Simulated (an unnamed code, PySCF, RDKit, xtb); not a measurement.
# C3H2LiNa: from the formula to a structure, part 2 of 3

Only the formula C3H2LiNa is given. Aim: find the structure of lowest free energy at 298.15 K, then its properties.

xtb, the unnamed code and PySCF; isolated molecules.

**6. After refinement**

```
label     spin  r2SCAN-D4/def2-SVP (kcal/mol)  B3LYP/6-31G*, relaxed (kcal/mol)  time                                     note
c441a  singlet                            0.0                               0.0  56 s  rearranged to [Na][C]1[Li]2[CH2][C]21 ‡
c141a  singlet                            4.8                               7.0  68 s  rearranged to [Li][C]1[C]2[CH2][Na]12 ‡
c380b  singlet                            7.1                               7.0  63 s                    same minimum as c141a
c994a  singlet                            7.4                               7.0  61 s                    same minimum as c141a
c918a  singlet                           11.0                              12.3  60 s  rearranged to [Na][CH]1[Li]2[CH][C]21 ‡
c746a  singlet                           11.0                              12.3  66 s                    same minimum as c918a
```

‡ marks the bonded skeleton alone, with all bonds drawn single: no Lewis structure was assigned that passes a check against the bond lengths.

c441a: Bond lengths: C1–C2 1.402 Å, C2–C3 1.272 Å, C1–Li4 2.165 Å, C2–Li4 1.931 Å, C3–Li4 2.087 Å, C3–Na5 2.223 Å, C1–H6 1.092 Å, C1–H7 1.092 Å. Some angles: C1–C2–C3 157.7°, C1–C2–Li4 79.3°, C3–C2–Li4 78.4°, C2–C1–Li4 61.2°, C2–C3–Li4 65.0°, C2–C3–Na5 120.2°, Li4–C3–Na5 174.9°, C1–Li4–C2 39.5°, C1–Li4–C3 76.2°, C2–Li4–C3 36.6°.

c141a: Bond lengths: C1–C2 1.406 Å, C2–C3 1.263 Å, C3–Li4 1.870 Å, C1–Na5 2.457 Å, C2–Na5 2.282 Å, C3–Na5 2.574 Å, C1–H6 1.092 Å, C1–H7 1.092 Å. Some angles: C1–C2–C3 168.0°, C1–C2–Na5 79.7°, C3–C2–Na5 88.3°, C2–C1–Na5 66.0°, C2–C3–Li4 155.1°, C2–C3–Na5 62.4°, Li4–C3–Na5 142.5°, C1–Na5–C2 34.3°, C1–Na5–C3 63.6°, C2–Na5–C3 29.4°.

c380b: Bond lengths: C1–C2 1.263 Å, C1–C3 1.406 Å, C2–Li4 1.870 Å, C1–Na5 2.282 Å, C2–Na5 2.574 Å, C3–Na5 2.457 Å, C3–H6 1.092 Å, C3–H7 1.092 Å. Some angles: C1–C2–Li4 155.1°, C1–C2–Na5 62.4°, Li4–C2–Na5 142.5°, C2–C1–C3 168.0°, C2–C1–Na5 88.3°, C3–C1–Na5 79.7°, C1–C3–Na5 66.0°, C1–Na5–C2 29.4°, C1–Na5–C3 34.3°, C2–Na5–C3 63.6°.

c994a: Bond lengths: C1–C2 1.263 Å, C2–C3 1.406 Å, C1–Li4 1.870 Å, C1–Na5 2.574 Å, C2–Na5 2.282 Å, C3–Na5 2.457 Å, C3–H6 1.092 Å, C3–H7 1.092 Å. Some angles: C1–C2–C3 168.0°, C1–C2–Na5 88.3°, C3–C2–Na5 79.7°, C2–C1–Li4 155.2°, C2–C1–Na5 62.4°, Li4–C1–Na5 142.4°, C2–C3–Na5 66.0°, C1–Na5–C2 29.4°, C1–Na5–C3 63.6°, C2–Na5–C3 34.3°.

**7. Vibrations and thermal terms**

The lowest few in one piece go on as finalists. Harmonic vibrations at B3LYP/6-31G* test each finalist and give the zero-point energy and the thermal terms. The first, c441a:

Input file input.yaml:

```yaml
crystal:
  periodic: [false, false, false]
  atoms:
    - symbol: C
      position_ang: [0.811193, -0.001581, 1.484818]
    - symbol: C
      position_ang: [0.266723, 1.272326, 1.700352]
    - symbol: C
      position_ang: [-0.501618, 2.269313, 1.518699]
    - symbol: Li
      position_ang: [-0.816432, 0.663860, 0.222373]
    - symbol: Na
      position_ang: [-0.314757, 4.072670, 2.804326]
    - symbol: H
      position_ang: [1.811513, -0.065945, 1.052544]
    - symbol: H
      position_ang: [0.610418, -0.777776, 2.225668]
basis:
  gaussian:
    orbitals: 6-31G_st_-spherical.json
hamiltonian:
  xc: {name: B3LYP}
scf:
  lower_state_search: off
phonons: {}
```

The basis set 6-31G* is read from a file made from the Basis Set Exchange's data (not shown).

On the command line:

```sh
$ dft run input.yaml --threads 2 --pin off --max-ram 4350MiB --events-out events.jsonl --progress --plain --runs-dir runs
```

The log of the run (excerpt; [...] marks lines left out):

```text
Warning: RAYON_NUM_THREADS=2 ignored (pool sized by the plan → 2); use --threads N
Functional definition: B3LYP
  name "B3LYP"
[...]
866 factors; integrals over basis functions are off by at most 3.9e-4 eV
[...]
mean field -7762.45298685 eV, -285.2648856871 hartree, gradient 2.8e-6 eV, S^2 0.000000; 0 other end points of the search recorded, 0 dependent functions left out
[...]
Atom 5 at     1.811513    -0.065945     1.052544 Å, force    -0.000163     0.000021    -0.000078 eV/Å
Atom 6 at     0.610418    -0.777776     2.225668 Å, force    -0.000016     0.000143    -0.000089 eV/Å
Dipole moment:    -0.344702     0.959661     0.229522 e Å
Vibrations: 52.73 92.78 279.28 368.93 369.33 548.09 548.36 720.24 747.76 1072.17 1074.38 1486.15 1914.68 3094.94 3149.96 cm⁻¹, zero-point energy 0.962104 eV
Checks for a lower state left out: stability, starts, cluster_reference, orbital_swaps, neighbouring_geometries, increment
```

Run time: 2 min. Hardware: 2 threads of Intel Xeon at 2.50GHz (Skylake/Cascade Lake), shared host.

**8. Zero-point energy and free-energy terms**

At 298.15 K and 1 atm, ideal gas, rigid rotor and harmonic oscillator:

```
label                     SMILES     spin  point group  lowest mode (cm⁻¹)  zero-point (kcal/mol)  G − E (kcal/mol)
c441a  [Na][C]1[Li]2[CH2][C]21 ‡  singlet           Cs                  53                   22.2               3.4
c141a  [Li][C]1[C]2[CH2][Na]12 ‡  singlet           Cs                  92                   21.9               3.2
c918a  [Na][CH]1[Li]2[CH][C]21 ‡  singlet           C1                  78                   21.5               2.6
```

Chiral structures get −RT ln 2 for their mirror image.

‡ marks the bonded skeleton alone, with all bonds drawn single: no Lewis structure was assigned that passes a check against the bond lengths.

**9. The final energy**

Single points at CCSD(T)/def2-TZVP on the refined geometries decide the order.

c441a, CCSD(T)/def2-TZVP:

Edit input.yaml of step 7 so:

```diff
@@ -18,8 +18,3 @@
 basis:
-  gaussian:
-    orbitals: 6-31G_st_-spherical.json
-hamiltonian:
-  xc: {name: B3LYP}
-scf:
-  lower_state_search: off
-phonons: {}
+  gaussian: {orbitals: def2-TZVP}
+correlation: {method: ccsd_t, frozen_orbitals: {H: 0, C: 1, Na: 1, Li: 0}}
```

On the command line:

```sh
$ dft run input.yaml --threads 2 --pin off --max-ram 4350MiB --events-out events.jsonl --progress --plain --runs-dir runs
```

The log of the run (excerpt; [...] marks lines left out):

```text
Warning: RAYON_NUM_THREADS=2 ignored (pool sized by the plan → 2); use --threads N
Functional definition: HF
  name "HF"
[...]
1123 factors; integrals over basis functions are off by at most 1.1e-3 eV
[...]
mean field -7728.85699667 eV, -284.0302558203 hartree, gradient 9.3e-6 eV, S^2 0.000000; 1 other end points of the search recorded, 0 dependent functions left out
4 core orbitals not correlated: weight in the atoms' cores, before any rotation towards them, 1.000 or more for the frozen orbitals, at most 0.000 for the correlated occupied ones
reference -7728.85699667 eV, -284.0302558203 hartree; 13, 13 occupied and 134, 134 virtual orbitals, 1123 factors
second order -18.77810992 eV of doubles, -0.00000000 eV of singles
cycle   1  -18.75740596 eV  change    2.1e-2 eV  update   1.0e-1
[...]
cycle  13  -19.31236560 eV  change    4.5e-8 eV  update   9.2e-6
perturbative correction -0.84713119 eV, -0.0311314970 hartree
Total energy: -7749.01649346 eV, -284.7711036626 hartree
```

It took 60 s on 2 threads of Intel Xeon at 2.50GHz (Skylake/Cascade Lake), shared host; peak memory 1.2 GiB.

**10. c141a at CCSD(T)/def2-TZVP**

Input file input.yaml:

```yaml
crystal:
  periodic: [false, false, false]
  atoms:
    - symbol: C
      position_ang: [1.256157, 0.762040, 1.385992]
    - symbol: C
      position_ang: [1.486649, 1.399984, 2.617814]
    - symbol: C
      position_ang: [1.451892, 2.074099, 3.685532]
    - symbol: Li
      position_ang: [2.124201, 2.722169, 5.305681]
    - symbol: Na
      position_ang: [-0.601565, 2.184079, 2.137213]
    - symbol: H
      position_ang: [1.860377, 1.092652, 0.538345]
    - symbol: H
      position_ang: [1.128867, -0.322491, 1.408116]
basis:
  gaussian: {orbitals: def2-TZVP}
total_charge: 0
correlation: {method: ccsd_t, frozen_orbitals: {H: 0, C: 1, Na: 1, Li: 0}}
```

On the command line:

```sh
$ dft run input.yaml --threads 2 --pin off --max-ram 4350MiB --events-out events.jsonl --progress --plain --runs-dir runs
```

The log of the run (excerpt; [...] marks lines left out):

```text
Warning: RAYON_NUM_THREADS=2 ignored (pool sized by the plan → 2); use --threads N
Functional definition: HF
  name "HF"
[...]
1123 factors; integrals over basis functions are off by at most 1.4e-3 eV
[...]
mean field -7728.66419305 eV, -284.0231704177 hartree, gradient 5.6e-6 eV, S^2 0.000000; 2 other end points of the search recorded, 0 dependent functions left out
4 core orbitals not correlated: weight in the atoms' cores, before any rotation towards them, 1.000 or more for the frozen orbitals, at most 0.000 for the correlated occupied ones
reference -7728.66419305 eV, -284.0231704177 hartree; 13, 13 occupied and 134, 134 virtual orbitals, 1123 factors
second order -18.73640183 eV of doubles, -0.00000000 eV of singles
cycle   1  -18.71921570 eV  change    1.7e-2 eV  update   1.0e-1
[...]
cycle  13  -19.27067448 eV  change   -3.1e-6 eV  update   1.2e-5
perturbative correction -0.84260285 eV, -0.0309650835 hartree
Total energy: -7748.77747038 eV, -284.7623197263 hartree
```

Run time: 54 s. Hardware: 2 threads of Intel Xeon at 2.50GHz (Skylake/Cascade Lake), shared host; peak memory 1.2 GiB.

**11. Free energies and the winner**

Energies in kcal/mol from c441a; G adds the thermal terms to the CCSD(T)/def2-TZVP energy.

```
label                     SMILES     spin  B3LYP/6-31G*  HF/def2-TZVP  MP2/def2-TZVP  CCSD(T)/def2-TZVP     G  share at equilibrium     T1
c441a  [Na][C]1[Li]2[CH2][C]21 ‡  singlet           0.0           0.0            0.0                0.0   0.0               100.0 %  0.013
c141a  [Li][C]1[C]2[CH2][Na]12 ‡  singlet           7.0           4.4            5.4                5.5   5.4               < 0.1 %  0.013
c918a  [Na][CH]1[Li]2[CH][C]21 ‡  singlet          12.3          17.6           14.0               13.6  12.8               < 0.1 %  0.017
```

‡ marks the bonded skeleton alone, with all bonds drawn single: no Lewis structure was assigned that passes a check against the bond lengths.

Lowest found: c441a, `[Na][C]1[Li]2[CH2][C]21` ‡, a singlet of point group Cs. Bond lengths: C1–C2 1.402 Å, C2–C3 1.272 Å, C1–Li4 2.165 Å, C2–Li4 1.931 Å, C3–Li4 2.087 Å, C3–Na5 2.223 Å, C1–H6 1.092 Å, C1–H7 1.092 Å. Some angles: C1–C2–C3 157.7°, C1–C2–Li4 79.3°, C3–C2–Li4 78.4°, C2–C1–Li4 61.2°, C2–C3–Li4 65.0°, C2–C3–Na5 120.2°, Li4–C3–Na5 174.9°, C1–Li4–C2 39.5°, C1–Li4–C3 76.2°, C2–Li4–C3 36.6°.

```xyz
7

C     0.8112   -0.0016    1.4848
C     0.2667    1.2723    1.7004
C    -0.5016    2.2693    1.5187
Li   -0.8164    0.6639    0.2224
Na   -0.3148    4.0727    2.8043
H     1.8115   -0.0659    1.0525
H     0.6104   -0.7778    2.2257
```

‡ marks the bonded skeleton alone, with all bonds drawn single: no Lewis structure was assigned that passes a check against the bond lengths.

**12. Density, orbitals and dipole (PBE0/def2-TZVPD)**

Input file input.yaml:

```yaml
crystal:
  periodic: [false, false, false]
  atoms:
    - {symbol: C, position_ang: [0.811193, -0.001581, 1.484818]}
    - {symbol: C, position_ang: [0.266723, 1.272326, 1.700352]}
    - {symbol: C, position_ang: [-0.501618, 2.269313, 1.518699]}
    - {symbol: Li, position_ang: [-0.816432, 0.663860, 0.222373]}
    - {symbol: Na, position_ang: [-0.314757, 4.072670, 2.804326]}
    - {symbol: H, position_ang: [1.811513, -0.065945, 1.052544]}
    - {symbol: H, position_ang: [0.610418, -0.777776, 2.225668]}
basis:
  gaussian: {orbitals: def2-TZVPD}
hamiltonian: {xc: {name: PBE0}}
output: {forces: true, orbitals: {seedname: orbitals}}
```

On the command line:

```sh
$ dft run input.yaml --threads 2 --pin off --max-ram 4350MiB --events-out events.jsonl --progress --plain --runs-dir runs
```

The log of the run (excerpt; [...] marks lines left out):

```text
Warning: RAYON_NUM_THREADS=2 ignored (pool sized by the plan → 2); use --threads N
Functional definition: PBE0
  name "PBE0"
[...]
1119 factors; their error is unknown
[...]
mean field -7756.30260426 eV, -285.0388632959 hartree, gradient 7.6e-6 eV, S^2 0.000000; 0 other end points of the search recorded, 0 dependent functions left out
[...]
reference -7756.30266321 eV, -285.0388654622 hartree; 17, 17 occupied and 164, 164 virtual orbitals, 1119 factors
[...]
Atom 2 at    -0.501618     2.269313     1.518699 Å, force     0.435930    -0.523292     0.128799 eV/Å
Atom 3 at    -0.816432     0.663860     0.222373 Å, force     0.137547     0.072132     0.184473 eV/Å
Atom 4 at    -0.314757     4.072670     2.804326 Å, force     0.003855    -0.023103    -0.010080 eV/Å
Atom 5 at     1.811513    -0.065945     1.052544 Å, force    -0.081107     0.027964     0.050197 eV/Å
Atom 6 at     0.610418    -0.777776     2.225668 Å, force     0.017497     0.086434    -0.045989 eV/Å
Dipole moment:    -0.428423     1.142954     0.255039 e Å
```

It took 9.6 s on 2 threads of Intel Xeon at 2.50GHz (Skylake/Cascade Lake), shared host.

**13. Frequencies after a tight-binding relaxation (GFN2-xTB)**

Input file start.xyz:

```xyz
7
c441a
C      0.811193    -0.001581     1.484818
C      0.266723     1.272326     1.700352
C     -0.501618     2.269313     1.518699
Li    -0.816432     0.663860     0.222373
Na    -0.314757     4.072670     2.804326
H      1.811513    -0.065945     1.052544
H      0.610418    -0.777776     2.225668
```

On the command line:

```sh
$ xtb start.xyz --gfn 2 --ohess tight
```

The log of the run (excerpt; [...] marks lines left out):

```text
[...]
         ::                     SUMMARY                     ::
         :::::::::::::::::::::::::::::::::::::::::::::::::::::
         :: total energy              -7.783396325799 Eh    ::
         :: gradient norm              0.000096621081 Eh/a0 ::
         :: HOMO-LUMO gap              1.355357551281 eV    ::
         ::.................................................::
         :: SCC energy                -7.939893953114 Eh    ::
         :: -> isotropic ES            0.070399618834 Eh    ::
         :: -> anisotropic ES          0.008426606950 Eh    ::
         :: -> anisotropic XC          0.004535794489 Eh    ::
         :: -> dispersion             -0.003135212005 Eh    ::
         :: repulsion energy           0.156497627314 Eh    ::
         :: add. restraining           0.000000000000 Eh    ::
         :: total charge               0.000000000000 e     ::
         :::::::::::::::::::::::::::::::::::::::::::::::::::::
[...]
          | TOTAL ENERGY               -7.783396325773 Eh   |
          | TOTAL ENTHALPY             -7.742669781056 Eh   |
          | TOTAL FREE ENERGY          -7.780348020059 Eh   |
          | GRADIENT NORM               0.000096545552 Eh/α |
[...]
```

**14. Electronic excitations (TD-CAM-B3LYP/def2-SVPD)**

An in-house driver calls PySCF's response routines at TD-CAM-B3LYP/def2-SVPD; it has no typed input.

The log of the run:

```text
coarse grid: 7200 points
cycle   1  E = -284.8971668221  dE =  3.780e-01  |g| = 5.168e-01  |ddm| = 3.967e+00
cycle   2  E = -284.8613431557  dE =  3.582e-02  |g| = 6.259e-01  |ddm| = 2.316e+00
cycle   3  E = -284.9946773061  dE = -1.333e-01  |g| = 7.090e-02  |ddm| = 1.176e+00
cycle   4  E = -284.9954062240  dE = -7.289e-04  |g| = 5.499e-02  |ddm| = 1.734e-01
cycle   5  E = -284.9962374048  dE = -8.312e-04  |g| = 7.265e-03  |ddm| = 9.085e-02
cycle   6  E = -284.9962546957  dE = -1.729e-05  |g| = 3.277e-03  |ddm| = 1.839e-02
cycle   7  E = -284.9962591743  dE = -4.479e-06  |g| = 3.815e-04  |ddm| = 9.009e-03
final grid: 66536 points
cycle   8  E = -285.0275650357  dE = -4.226e-05  |g| = 2.924e-03  |ddm| = 7.648e-02
cycle   9  E = -285.0275659029  dE = -8.672e-07  |g| = 2.670e-03  |ddm| = 1.320e-02
cycle  10  E = -285.0275679854  dE = -2.082e-06  |g| = 5.049e-04  |ddm| = 4.746e-03
cycle  11  E = -285.0275680412  dE = -5.579e-08  |g| = 4.130e-04  |ddm| = 1.530e-03
cycle  12  E = -285.0275680969  dE = -5.571e-08  |g| = 5.642e-05  |ddm| = 7.255e-04
cycle  13  E = -285.0275681012  dE = -4.315e-09  |g| = 2.550e-05  |ddm| = 3.086e-04
cycle  14  E = -285.0275681023  dE = -1.121e-09  |g| = 1.242e-05  |ddm| = 1.925e-04
cycle  15  E = -285.0275681024  dE = -1.127e-10  |g| = 3.506e-06  |ddm| = 4.028e-05
converged SCF energy = -285.0275681024

Static polarisability (au): isotropic 88.699, principal 49.778 67.780 148.539

Singlet excitations
state   eV       nm        f      main configurations
  1   2.1931    565.3   0.13291   H->L 0.96
  2   2.4830    499.3   0.03179   H->L+1 0.94
  3   3.3843    366.4   0.01766   H->L+2 0.84, H->L+5 0.08
  4   3.5248    351.7   0.00473   H->L+3 0.92
  5   3.6862    336.3   0.00411   H-1->L 0.93
  6   3.8890    318.8   0.00003   H->L+5 0.86, H->L+2 0.09
  7   4.1055    302.0   0.00590   H->L+4 0.37, H->L+6 0.36, H->L+7 0.17
  8   4.2814    289.6   0.07579   H->L+6 0.56, H->L+4 0.28, H->L+7 0.11

Triplet excitations (Tamm-Dancoff, eV): 1.9399 2.3341 3.3909
```

The roots found:

```
excited state  energy (eV)  strength
            1        2.193    0.1329
            2        2.483    0.0318
            3        3.384    0.0177
            4        3.525    0.0047
            5        3.686    0.0041
            6        3.889    0.0000
            7        4.106    0.0059
            8        4.281    0.0758
```

**15. NMR shieldings (GIAO PBE0/pcSseg-1)**

An in-house driver calls PySCF's response routines at GIAO PBE0/pcSseg-1; it has no typed input.

The log of the run:

```text
coarse grid: 7200 points
cycle   1  E = -284.8310156118  dE =  3.883e-01  |g| = 5.906e-01  |ddm| = 2.444e+00
cycle   2  E = -284.3315230864  dE =  4.995e-01  |g| = 1.151e+00  |ddm| = 2.271e+00
cycle   3  E = -284.9476106329  dE = -6.161e-01  |g| = 1.005e-01  |ddm| = 1.883e+00
cycle   4  E = -284.9515597208  dE = -3.949e-03  |g| = 8.343e-02  |ddm| = 3.443e-01
cycle   5  E = -284.9532716668  dE = -1.712e-03  |g| = 2.940e-02  |ddm| = 9.635e-02
cycle   6  E = -284.9534756853  dE = -2.040e-04  |g| = 7.595e-03  |ddm| = 3.010e-02
cycle   7  E = -284.9534881631  dE = -1.248e-05  |g| = 3.399e-03  |ddm| = 8.869e-03
cycle   8  E = -284.9534916393  dE = -3.476e-06  |g| = 8.347e-04  |ddm| = 5.098e-03
final grid: 66536 points
cycle   9  E = -284.9732451138  dE = -5.447e-05  |g| = 6.648e-03  |ddm| = 2.450e-02
cycle  10  E = -284.9732338653  dE =  1.125e-05  |g| = 8.902e-03  |ddm| = 1.885e-02
cycle  11  E = -284.9732571720  dE = -2.331e-05  |g| = 1.361e-03  |ddm| = 1.134e-02
cycle  12  E = -284.9732575821  dE = -4.101e-07  |g| = 5.154e-04  |ddm| = 1.553e-03
cycle  13  E = -284.9732576552  dE = -7.311e-08  |g| = 1.034e-04  |ddm| = 5.378e-04
cycle  14  E = -284.9732576575  dE = -2.294e-09  |g| = 4.076e-05  |ddm| = 1.363e-04
cycle  15  E = -284.9732576579  dE = -4.685e-10  |g| = 5.470e-06  |ddm| = 4.736e-05
converged SCF energy = -284.9732576579

GIAO shielding tensors (ppm)
atom      isotropic    diamagn.    paramagn.     s11        s22        s33       span
  0 C      175.223     255.352     -80.129    144.308    168.959    212.400     68.092
  1 C       22.411     270.269    -247.858   -112.127    -73.610    252.970    365.097
  2 C       60.374     260.004    -199.630    -48.952     36.776    193.298    242.250
  3 Li      82.795     102.010     -19.215     74.169     82.048     92.167     17.997
  4 Na     570.936     628.356     -57.420    543.299    545.996    623.514     80.215
  5 H       30.132      31.304      -1.173     25.657     29.323     35.416      9.759
  6 H       30.132      30.528      -0.396     25.657     29.323     35.415      9.758
```

Isotropic shieldings (absolute, not shifts):

| atoms | shielding (ppm) |
| --- | --- |
| C1 | 175.2 |
| C2 | 22.4 |
| C3 | 60.4 |
| Li4 | 82.8 |
| Na5 | 570.9 |
| H6 | 30.13 |
| H7 | 30.13 |

[end of part 2 of 3]
